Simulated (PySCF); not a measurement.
**CH6GaNO (SMILES [CH3][Ga]([NH2])[OH]) at BLYP/def2-SVP**

What is the vertical ionisation energy of CH6GaNO at BLYP/def2-SVP? Input form: a Python script.

Program for the calculation: PySCF 2.14.0.

## Step 1: The molecule

CH6GaNO has 10 atoms, charge 0, and is taken as a singlet. SMILES: `[CH3][Ga]([NH2])[OH]`. Geometry: relaxed at PBE0-D4/def2-TZVP. This is one conformer, not always the lowest.

Bond lengths: C1–Ga2 1.955 Å, Ga2–N3 1.809 Å, Ga2–O4 1.796 Å, C1–H5 1.092 Å, C1–H6 1.091 Å, C1–H7 1.092 Å, N3–H8 1.005 Å, N3–H9 1.004 Å, O4–H10 0.958 Å. Some angles: C1–Ga2–N3 125.9°, C1–Ga2–O4 123.2°, N3–Ga2–O4 110.9°, Ga2–C1–H5 110.4°, Ga2–C1–H6 111.2°, Ga2–C1–H7 110.4°, Ga2–N3–H8 122.7°, Ga2–N3–H9 124.8°, Ga2–O4–H10 114.0°, H5–C1–H6 108.5°.

## Step 2: A single-point energy at BLYP/def2-SVP

input.py

```python
from pyscf import gto, dft

molecule = gto.M(
    atom='''
C     -1.438400     0.605300    -0.277700
Ga     0.382200    -0.085400    -0.099200
N      1.049200    -0.960100     1.336800
O      1.627100     0.080200    -1.383200
H     -1.933200     0.156400    -1.141400
H     -2.031200     0.388200     0.611800
H     -1.422200     1.686900    -0.427000
H      1.996300    -1.294800     1.377000
H      0.532600    -1.165900     2.172900
H      1.320800     0.538200    -2.167100
''',
    verbose=4,
    max_memory=1860,
    charge=0,
    basis='def2-svp',
)

mf = dft.RKS(molecule)
mf.xc = 'blyp'
mf.conv_tol = 1e-10
mf.grids.level = 4
mf.kernel()
if not mf.converged:
    mf = mf.newton().run(mf.mo_coeff, mf.mo_occ)

e_tot = mf.e_tot
print('E = %.10f Eh' % e_tot)
```

On the command line:

```sh
$ OMP_NUM_THREADS=1 python input.py
```

The program printed:

```text
PySCF version 2.14.0

[... 86 lines left out ...]
converged SCF energy = -2096.22288122916
E = -2096.2228812292 Eh
```

Run time: 21 s. Hardware: 1 thread of Arm Neoverse V2, shared host; peak memory 0.54 GiB.

## Step 3: The doublet cation, same level

input.py

```python
from pyscf import gto, dft

molecule = gto.M(
    atom='''
C       -1.438400       0.605300      -0.277700
Ga       0.382200      -0.085400      -0.099200
N        1.049200      -0.960100       1.336800
O        1.627100       0.080200      -1.383200
H       -1.933200       0.156400      -1.141400
H       -2.031200       0.388200       0.611800
H       -1.422200       1.686900      -0.427000
H        1.996300      -1.294800       1.377000
H        0.532600      -1.165900       2.172900
H        1.320800       0.538200      -2.167100
''',
    max_memory=1860,
    charge=1,
    verbose=3,
    basis='def2-svp',
    spin=1,
)

ks = dft.UKS(molecule, xc='blyp')
ks.conv_tol = 1e-10
ks.grids.level = 4
ks.kernel()
if not ks.converged:
    ks = ks.newton().run(ks.mo_coeff, ks.mo_occ)

e_final = ks.e_tot
print(f'total energy: {e_final:.8f} hartree')
```

On the command line:

```sh
$ OMP_NUM_THREADS=1 python input.py
```

The program printed:

```text
WARN: HOMO -0.304267586059003 >= LUMO -0.304267586059005

WARN: HOMO -0.450197444528077 >= LUMO -0.449452089425111

WARN: HOMO -0.449623574306614 >= LUMO -0.449463205245834

WARN: HOMO -0.449915132745028 >= LUMO -0.449355219767947

WARN: HOMO -0.449752328487042 >= LUMO -0.44945376768126

WARN: HOMO -0.449744758901314 >= LUMO -0.44944944334158

WARN: HOMO -0.449723032516617 >= LUMO -0.449212607849248

converged SCF energy = -2095.9017389145  <S^2> = 0.75670529  2S+1 = 2.0066941
total energy: -2095.90173891 hartree
```

It took 63 s on 1 thread of Arm Neoverse V2, shared host; peak memory 0.56 GiB.

## Step 4: Summary of results

At BLYP/def2-SVP:

```
                                          quantity           value
                     singlet CH6GaNO: total energy  -2096.22288 Eh
                    singlet CH6GaNO: dipole moment          1.56 D
                      singlet CH6GaNO: HOMO energy        -5.19 eV
                      singlet CH6GaNO: LUMO energy        -0.34 eV
                    singlet CH6GaNO: HOMO–LUMO gap         4.86 eV
                      doublet cation: total energy  -2095.90174 Eh
doublet cation: HOMO energy (highest over α and β)       -12.27 eV
 doublet cation: LUMO energy (lowest over α and β)       -12.20 eV
                              doublet cation: ⟨S²⟩           0.757
vertical ionisation energy (to the doublet cation)        8.739 eV
```

**Reading.** The vertical ionisation energy comes to 8.74 eV (202 kcal/mol). The negative HOMO energy of the first species, 5.19 eV, lies 3.54 eV below that difference. Mulliken charges (doublet cation) run from -0.20 on O4 to +0.48 on Ga2; they depend strongly on the basis.
